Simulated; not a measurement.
## ZrB under changes of volume

One of the cells (12.568 Å³/atom); the others are scaled copies at fixed shape and fractional positions:

```xyz
2
Lattice="0.0000 2.3250 2.3250 2.3250 0.0000 2.3250 2.3250 2.3250 0.0000" Properties=species:S:1:pos:R:3 pbc="T T T"
Zr    0.0000    0.0000    0.0000
B     2.3250    2.3250    2.3250
```

```yaml
Program: an electronic-structure code
Functional: r2SCAN
Potentials_or_basis: built-in PAW
Cutoff: "500 eV (not typed: the program's choice for these potentials)"
k_mesh: 10 × 10 × 10
Occupations: fermi-dirac, width 0.05 eV
Spin: no spin polarisation
```

| volume (Å³/atom) | energy over the lowest point (meV/atom) | pressure (GPa) |
| --- | --- | --- |
| 11.814 | 349.76 | 56.3 |
| 12.065 | 267.15 | 49.1 |
| 12.317 | 195.38 | 42.5 |
| 12.568 | 133.58 | 36.5 |
| 12.819 | 80.89 | 30.9 |
| 13.071 | ? | ? |
| 13.322 | 0.00 | 21.1 |

Problem. What does the run at 13.071 Å³/atom give?

Solution. Energy over the lowest point 36.60 meV/atom; pressure 25.8 GPa.

Worked out: A Birch-Murnaghan fit of order 3 (a polynomial in V^(-2/3)) to the other rows has no minimum within the range. It gives 36.52 meV/atom at 13.071 Å³/atom, against the run's 36.60, and -dE/dV = 25.7 GPa, against 25.8.

Energies are extrapolated to zero smearing.

Caveats: the PAW data sets come from PBE, with cores solved anew for the run's functional, which leaves a small shift of forces and pressure.

Run times: 7 timed runs behind this (r2SCAN single point; inputs of 2 atoms) took 1.3 to 1.7 s of wall time each (median 1.6 s), on 2 threads of Arm Neoverse V1. Launch command: `dft run input.yaml --threads 2 --pin off --max-ram 5632MiB --backend cpu --events-out ev --progress --plain --runs-dir out`. The hosts were shared, so the times are rough. The program was a development build.
